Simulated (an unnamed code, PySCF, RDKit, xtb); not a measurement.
# Which structure has the formula Si2H5O2?, part 2 of 2

Given the formula Si2H5O2 (odd number of electrons) and nothing else, which arrangement of the atoms is the most stable in the gas at 1000 K, and what are its properties?

xtb, the unnamed code and PySCF; isolated molecules.

**11. c412a at CCSD(T)/def2-SVP**

Contents of input.yaml:

```yaml
crystal:
  periodic: [false, false, false]
  atoms:
    - {symbol: O, position_ang: [1.842813, 0.896013, 1.845031]}
    - {symbol: O, position_ang: [-0.721943, 0.548176, 1.008059]}
    - {symbol: Si, position_ang: [0.873042, 0.528377, 0.547665]}
    - {symbol: Si, position_ang: [-2.321065, 0.566742, 0.568756]}
    - {symbol: H, position_ang: [1.699167, 1.748427, 2.267916]}
    - {symbol: H, position_ang: [1.270757, -0.862586, 0.154779]}
    - {symbol: H, position_ang: [-2.776965, -0.812963, 0.225945]}
    - {symbol: H, position_ang: [-3.121716, 1.083582, 1.714322]}
    - {symbol: H, position_ang: [-2.523149, 1.453431, -0.617060]}
basis:
  gaussian:
    orbitals: def2-SVP
magnetization:
  spin_polarized: true
  initial_magnetization: 1
correlation:
  method: ccsd_t
  frozen_orbitals: {H: 0, O: 1, Si: 5}
scf:
  omitted_lower_state_checks: [cluster_reference]
```

Launch:

```sh
$ dft run input.yaml --threads 2 --pin off --max-ram 4350MiB --events-out events.jsonl --progress --plain --runs-dir runs
```

Log, shortened:

```text
Warning: RAYON_NUM_THREADS=2 ignored (pool sized by the plan → 2); use --threads N
Functional definition: HF
  name "HF"
[...]
844 factors; integrals over basis functions are off by at most 1.1e-3 eV
[...]
mean field -19872.00683894 eV, -730.2827816011 hartree, gradient 1.8e-6 eV, S^2 0.753732; 0 other end points of the search recorded, 0 dependent functions left out
12 core orbitals not correlated: weight in the atoms' cores, before any rotation towards them, 1.000 or more for the frozen orbitals, at most 0.000 for the correlated occupied ones
reference -19872.00683894 eV, -730.2827816011 hartree; 13, 12 occupied and 64, 65 virtual orbitals, 844 factors
second order -14.90885502 eV of doubles, -0.00000000 eV of singles
cycle   1  -15.42361808 eV  change   -5.1e-1 eV  update   1.0e-1
[...]
cycle  10  -15.98673957 eV  change    8.6e-6 eV  update   2.0e-5
perturbative correction -0.34760125 eV, -0.0127741102 hartree
Total energy: -19888.34117976 eV, -730.8830575542 hartree
Checks for a lower state left out: cluster_reference
```

Wall time 11 s (2 threads of Arm Neoverse V1, shared host).

**12. Putting it together**

Energies in kcal/mol from c466c; G adds the thermal terms to the CCSD(T)/def2-SVP + MP2/def2-TZVPP - MP2/def2-SVP energy. The columns left of the relaxed level are at the tight-binding geometries.

```csv
label,SMILES,spin,GFN2-xTB,HF/STO-3G,r2SCAN-D4/def2-SVP,PBE0-D3(BJ)/def2-SVP,HF/def2-SVP,MP2/def2-SVP,CCSD(T)/def2-SVP + MP2/def2-TZVPP - MP2/def2-SVP,G,share at equilibrium,T1
c466c,O[SiH2]O[SiH2],doublet,0.0,0.0,0.0,0.0,0.0,0.0,0.0,0.0,54.9 %,0.014
c412a,O[SiH]O[SiH3],doublet,2.8,2.1,2.9,1.8,2.8,2.5,2.3,0.4,45.1 %,0.014
```

Lowest found: c466c, `O[SiH2]O[SiH2]`, a doublet of point group C1. Bond lengths: O1–Si3 1.656 Å, O2–Si3 1.659 Å, O2–Si4 1.663 Å, O1–H5 0.962 Å, Si3–H6 1.485 Å, Si3–H7 1.489 Å, Si4–H8 1.497 Å, Si4–H9 1.502 Å. Some angles: O1–Si3–O2 111.8°, Si3–O2–Si4 143.2°, O1–Si3–H6 105.3°, O1–Si3–H7 111.5°, O2–Si3–H6 110.0°, O2–Si3–H7 105.8°, Si3–O1–H5 117.2°, O2–Si4–H8 108.0°, O2–Si4–H9 110.2°, H6–Si3–H7 112.6°.

```xyz
9

O     0.2353    2.1389   -0.6032
O     0.1529   -0.1542    0.9019
Si    1.0638    0.7920   -0.1114
Si   -1.2323   -1.0717    0.9811
H     0.0500    2.8085    0.0616
H     1.3766    0.0468   -1.3570
H     2.2843    1.1549    0.6599
H    -1.1740   -1.8888    2.2340
H    -1.3318   -1.9674   -0.2204
```

**13. Density, orbitals and dipole (PBE0/def2-TZVPD)**

Contents of input.yaml:

```yaml
crystal:
  periodic: [false, false, false]
  atoms:
    - symbol: O
      position_ang: [0.235331, 2.138923, -0.603168]
    - symbol: O
      position_ang: [0.152945, -0.154170, 0.901923]
    - symbol: Si
      position_ang: [1.063757, 0.792013, -0.111370]
    - symbol: Si
      position_ang: [-1.232275, -1.071734, 0.981149]
    - symbol: H
      position_ang: [0.049993, 2.808465, 0.061593]
    - symbol: H
      position_ang: [1.376587, 0.046819, -1.357018]
    - symbol: H
      position_ang: [2.284348, 1.154881, 0.659919]
    - symbol: H
      position_ang: [-1.174036, -1.888778, 2.234030]
    - symbol: H
      position_ang: [-1.331752, -1.967403, -0.220420]
basis:
  gaussian: {orbitals: def2-TZVPD}
total_charge: 0
magnetization: {spin_polarized: true, initial_magnetization: 1}
hamiltonian: {xc: pbe0}
output: {forces: true, orbitals: {seedname: orbitals}}
```

Launch:

```sh
$ dft run input.yaml --threads 2 --pin off --max-ram 4350MiB --events-out events.jsonl --progress --plain --runs-dir runs
```

Log, shortened:

```text
Warning: RAYON_NUM_THREADS=2 ignored (pool sized by the plan → 2); use --threads N
[... 2 set-up lines as earlier in the session ...]
[...]
1215 factors; their error is unknown
[...]
mean field -19924.12864476 eV, -732.1982226356 hartree, gradient 4.3e-5 eV, S^2 0.752153; 0 other end points of the search recorded, 0 dependent functions left out
[...]
reference -19924.12868617 eV, -732.1982241574 hartree; 25, 24 occupied and 186, 187 virtual orbitals, 1215 factors
Total energy: -19924.12868617 eV, -732.1982241574 hartree
Atom 0 at     0.235331     2.138923    -0.603168 Å, force     0.254332    -0.322660     0.252063 eV/Å
Atom 1 at     0.152945    -0.154170     0.901923 Å, force    -0.143110     0.007841    -0.356305 eV/Å
Atom 2 at     1.063757     0.792013    -0.111370 Å, force    -0.529069    -0.064562     0.237422 eV/Å
Atom 3 at    -1.232275    -1.071734     0.981149 Å, force     0.511232     0.228762    -0.066609 eV/Å
Atom 4 at     0.049993     2.808465     0.061593 Å, force     0.025973    -0.083694    -0.105157 eV/Å
Atom 5 at     1.376587     0.046819    -1.357018 Å, force    -0.039845     0.078545     0.094766 eV/Å
Atom 6 at     2.284348     1.154881     0.659919 Å, force    -0.130031    -0.016944    -0.062784 eV/Å
Atom 7 at    -1.174036    -1.888778     2.234030 Å, force     0.024280     0.080160    -0.101988 eV/Å
Atom 8 at    -1.331752    -1.967403    -0.220420 Å, force     0.026238     0.092551     0.108593 eV/Å
Dipole moment:     0.015351     0.117131     0.159387 e Å
```

Run time: 9 s. Hardware: 2 threads of Arm Neoverse V1, shared host; peak memory 0.66 GiB.

**14. Frequencies after a tight-binding relaxation (GFN2-xTB)**

Contents of start.xyz:

```xyz
9
c466c
O      0.235331     2.138923    -0.603168
O      0.152945    -0.154170     0.901923
Si     1.063757     0.792013    -0.111370
Si    -1.232275    -1.071734     0.981149
H      0.049993     2.808465     0.061593
H      1.376587     0.046819    -1.357018
H      2.284348     1.154881     0.659919
H     -1.174036    -1.888778     2.234030
H     -1.331752    -1.967403    -0.220420
```

Launch:

```sh
$ xtb start.xyz --gfn 2 --ohess tight --uhf 1
```

Log, shortened:

```text
* xtb version 6.7.1
[...]
          :  # basis functions                  33          :
[...]
          :  # electrons                        25          :
[...]
          :  Hamiltonian                  GFN2-xTB          :
[...]
          :  net charge                          0          :
          :  unpaired electrons                  1          :
[...]
   *** convergence criteria satisfied after 13 iterations ***
[...]
   *** GEOMETRY OPTIMIZATION CONVERGED AFTER 31 ITERATIONS ***
[...]
   *** convergence criteria satisfied after 3 iterations ***
[...]
         ::                     SUMMARY                     ::
         :::::::::::::::::::::::::::::::::::::::::::::::::::::
         :: total energy             -14.238121437715 Eh    ::
         :: gradient norm              0.000364845488 Eh/a0 ::
         :: HOMO-LUMO gap              2.743846551570 eV    ::
         ::.................................................::
         :: SCC energy               -14.336999327055 Eh    ::
         :: -> isotropic ES            0.068030355707 Eh    ::
         :: -> anisotropic ES         -0.001839287610 Eh    ::
         :: -> anisotropic XC         -0.000173767840 Eh    ::
         :: -> dispersion             -0.005488132278 Eh    ::
         :: repulsion energy           0.098877889341 Eh    ::
         :: add. restraining           0.000000000000 Eh    ::
         :: total charge               0.000000000000 e     ::
         :::::::::::::::::::::::::::::::::::::::::::::::::::::
[...]
        13        1.0000           -0.2763467              -7.5198 (HOMO)
        14                         -0.1755123              -4.7759 (LUMO)
[...]
molecular dipole:
                 x           y           z       tot (Debye)
 q only:       -0.350      -0.098       0.468
   full:       -0.181      -0.014       0.325       0.945
molecular quadrupole (traceless):
[...]
          | TOTAL ENERGY              -14.238121437716 Eh   |
          | TOTAL ENTHALPY            -14.180490900701 Eh   |
          | TOTAL FREE ENERGY         -14.220596972878 Eh   |
          | GRADIENT NORM               0.000364878006 Eh/α |
[...]
```

**15. The cation at the same geometry (PBE0/def2-TZVPD)**

Contents of input.yaml:

```yaml
crystal:
  periodic: [false, false, false]
  atoms:
    - {symbol: O, position_ang: [0.235331, 2.138923, -0.603168]}
    - {symbol: O, position_ang: [0.152945, -0.154170, 0.901923]}
    - {symbol: Si, position_ang: [1.063757, 0.792013, -0.111370]}
    - {symbol: Si, position_ang: [-1.232275, -1.071734, 0.981149]}
    - {symbol: H, position_ang: [0.049993, 2.808465, 0.061593]}
    - {symbol: H, position_ang: [1.376587, 0.046819, -1.357018]}
    - {symbol: H, position_ang: [2.284348, 1.154881, 0.659919]}
    - {symbol: H, position_ang: [-1.174036, -1.888778, 2.234030]}
    - {symbol: H, position_ang: [-1.331752, -1.967403, -0.220420]}
basis:
  gaussian:
    orbitals: def2-TZVPD
total_charge: 1
magnetization:
  spin_polarized: false
  initial_magnetization: 0
hamiltonian:
  xc: {name: PBE0}
```

Launch:

```sh
$ dft run input.yaml --threads 2 --pin off --max-ram 4350MiB --events-out events.jsonl --progress --plain --runs-dir runs
```

Log:

```text
Warning: RAYON_NUM_THREADS=2 ignored (pool sized by the plan → 2); use --threads N
[... 2 set-up lines as earlier in the session ...]
  parameter a = 0.25
  parameter kappa = 0.804
  parameter beta = 0.06672455060314922
  exchange = (1 - a)*pbe_x(kappa = kappa, mu = beta*pi^2/3) + a*exact_x
  correlation = pbe_c(beta = beta)
1215 factors; their error is unknown
mean field evaluation 1: about -19896.9172 eV, gradient 1.1e2 eV
mean field evaluation 2: about -19760.7878 eV, gradient 2.4e2 eV
mean field evaluation 4: about -19914.9334 eV, gradient 2.2e1 eV
mean field evaluation 8: about -19915.7563 eV, gradient 3.1e-1 eV
mean field evaluation 16: about -19915.7727 eV, gradient 3.2e-4 eV
mean field -19915.77269461 eV, -731.8911471312 hartree, gradient 1.7e-5 eV, S^2 0.000000; 0 other end points of the search recorded, 0 dependent functions left out
reference -19915.77273595 eV, -731.8911486507 hartree; 24, 24 occupied and 187, 187 virtual orbitals, 1215 factors
Total energy: -19915.77273595 eV, -731.8911486507 hartree
```

Run time: 4.2 s. Hardware: 2 threads of Arm Neoverse V1, shared host.

Difference from the parent: 8.36 eV. Only this spin of the product was run; a higher spin can lie lower.

**16. The anion at the same geometry (PBE0/def2-TZVPD)**

Changes to input.yaml since step 15:

```diff
@@ -15,6 +15,5 @@
     orbitals: def2-TZVPD
-total_charge: 1
-magnetization:
-  spin_polarized: false
-  initial_magnetization: 0
+total_charge: -1
+scf:
+  lower_state_search: "off"
 hamiltonian:
```

Launch:

```sh
$ dft run input.yaml --threads 2 --pin off --max-ram 4350MiB --events-out events.jsonl --progress --plain --runs-dir runs
```

Log, shortened:

```text
Warning: RAYON_NUM_THREADS=2 ignored (pool sized by the plan → 2); use --threads N
[... 2 set-up lines as earlier in the session ...]
[...]
1215 factors; their error is unknown
[...]
mean field -19924.68571710 eV, -732.2186946663 hartree, gradient 5.0e-6 eV, S^2 0.000000; 0 other end points of the search recorded, 0 dependent functions left out
reference -19924.68576126 eV, -732.2186962892 hartree; 25, 25 occupied and 186, 186 virtual orbitals, 1215 factors
Total energy: -19924.68576126 eV, -732.2186962892 hartree
Checks for a lower state left out: stability, starts, cluster_reference, orbital_swaps, neighbouring_geometries, increment
```

Wall time 2.9 s (2 threads of Arm Neoverse V1, shared host).

Parent less the species with the added electron: 0.56 eV.

**17. The quartet at the same geometry (PBE0/def2-TZVPD)**

Contents of input.yaml:

```yaml
crystal:
  periodic: [false, false, false]
  atoms:
    - symbol: O
      position_ang: [0.235331, 2.138923, -0.603168]
    - symbol: O
      position_ang: [0.152945, -0.154170, 0.901923]
    - symbol: Si
      position_ang: [1.063757, 0.792013, -0.111370]
    - symbol: Si
      position_ang: [-1.232275, -1.071734, 0.981149]
    - symbol: H
      position_ang: [0.049993, 2.808465, 0.061593]
    - symbol: H
      position_ang: [1.376587, 0.046819, -1.357018]
    - symbol: H
      position_ang: [2.284348, 1.154881, 0.659919]
    - symbol: H
      position_ang: [-1.174036, -1.888778, 2.234030]
    - symbol: H
      position_ang: [-1.331752, -1.967403, -0.220420]
basis:
  gaussian:
    orbitals: def2-TZVPD
hamiltonian:
  xc: {name: PBE0}
magnetization:
  spin_polarized: true
  initial_magnetization: 3
```

Launch:

```sh
$ dft run input.yaml --threads 2 --pin off --max-ram 4350MiB --events-out events.jsonl --progress --plain --runs-dir runs
```

Log, shortened:

```text
Warning: RAYON_NUM_THREADS=2 ignored (pool sized by the plan → 2); use --threads N
[... 7 set-up lines as earlier in the session ...]
1215 factors; their error is unknown
mean field evaluation 1: about -19908.2917 eV, gradient 5.1e1 eV
mean field evaluation 2: about -19874.3371 eV, gradient 1.0e2 eV
mean field evaluation 4: about -19913.5759 eV, gradient 1.9e1 eV
mean field evaluation 8: about -19917.2290 eV, gradient 7.0e-1 eV
mean field evaluation 16: about -19917.2651 eV, gradient 1.2e-2 eV
mean field evaluation 32: about -19917.1500 eV, gradient 1.1e0 eV
mean field -19917.26510364 eV, -731.9459921517 hartree, gradient 2.4e-5 eV, S^2 3.756585; 7 other end points of the search recorded, 0 dependent functions left out
reference -19917.26515988 eV, -731.9459942185 hartree; 26, 23 occupied and 185, 188 virtual orbitals, 1215 factors
Total energy: -19917.26515988 eV, -731.9459942185 hartree
```

Run time: 21 s. Hardware: 2 threads of Arm Neoverse V1, shared host; peak memory 0.68 GiB.

It lies 6.86 eV above the doublet.

**18. Stability of the SCF solution (PBE0/def2-SVP)**

Contents of geometry.xyz:

```xyz
9
H5O2Si2
O      0.235331     2.138923    -0.603168
O      0.152945    -0.154170     0.901923
Si     1.063757     0.792013    -0.111370
Si    -1.232275    -1.071734     0.981149
H      0.049993     2.808465     0.061593
H      1.376587     0.046819    -1.357018
H      2.284348     1.154881     0.659919
H     -1.174036    -1.888778     2.234030
H     -1.331752    -1.967403    -0.220420
```

Contents of calc.py:

```python
from pyscf import gto, dft

molecule = gto.M(
    atom='geometry.xyz',
    verbose=3,
    basis='def2-svp',
    max_memory=3100,
    spin=1,
)

mf = dft.UKS(molecule, xc='pbe0')
mf = mf.density_fit(auxbasis='def2-universal-jkfit')
mf.grids.level = 3
mf.max_cycle = 100
mf.kernel()
if not mf.converged:
    mf = mf.newton().run(mf.mo_coeff, mf.mo_occ)

energy = mf.e_tot
print('Final energy', energy)
mo_i, mo_e, stable_i, stable_e = mf.stability(internal=True, external=True, return_status=True)
print('stable: internal', stable_i, 'external', stable_e)
```

Launch:

```sh
$ OMP_NUM_THREADS=2 python calc.py
```

Log:

```text
WARN: HOMO -0.169617605236819 >= LUMO -0.169617605236817

converged SCF energy = -731.791447329937  <S^2> = 0.75142968  2S+1 = 2.0014292
Final energy -731.791447329937
<class 'pyscf.df.df_jk.DFUKS'> wavefunction is stable in the internal stability analysis
<class 'pyscf.df.df_jk.DFUKS'> wavefunction is stable in the real -> complex stability analysis
<class 'pyscf.df.df_jk.DFUKS'> wavefunction has an UHF/UKS -> GHF/GKS instability
stable: internal True external False
```

The stability test raises a flag; for an open shell a flag towards a general spinor solution can be the free rotation of the spin.

**19. Results**

What follows sums up all 2 parts.

| quantity | value |
| --- | --- |
| lowest structure found | O[SiH2]O[SiH2], doublet, C1 |
| next finalist | O[SiH]O[SiH3], doublet, 0.4 kcal/mol higher in G |
| share at equilibrium, among the finalists | 54.9 % |
| funnel | 42 starts, 27 minima at GFN2-xTB, 6 screening runs, 3 relaxed, 2 ranked |
| harmonic wavenumbers, lowest and highest (PBE0-D3(BJ)/def2-SVP) | 37 and 3935 cm⁻¹ |
| rotational constants, same geometry | 0.4111, 0.07281, 0.06622 cm⁻¹ |
| dipole moment (PBE0/def2-TZVPD) | 0.95 D |
| HOMO energy (highest over α and β) (PBE0/def2-TZVPD) | -6.07 eV |
| LUMO energy (lowest over α and β) (PBE0/def2-TZVPD) | -2.24 eV |
| vertical ionisation energy (to the singlet cation) | 8.36 eV |
| vertical electron affinity | 0.56 eV |
| vertical quartet less doublet | +6.86 eV |

`O[SiH2]O[SiH2]` comes out lowest. Its margin of 0.4 kcal/mol is inside the likely error of CCSD(T)/def2-SVP + MP2/def2-TZVPP - MP2/def2-SVP with harmonic terms (about 1.5 kcal/mol), so the order of the first two is not settled. GFN2-xTB, HF/STO-3G, r2SCAN-D4/def2-SVP, PBE0-D3(BJ)/def2-SVP, HF/def2-SVP and MP2/def2-SVP already put its bonding pattern lowest among the structures in one piece. The stability test raises a flag; for an open shell a flag towards a general spinor solution can be the free rotation of the spin. The search is not exhaustive (a finite list of starts, one conformer a finalist), so a lower isomer can't be ruled out. Patterns outside the rules of the enumeration were met only by chance.
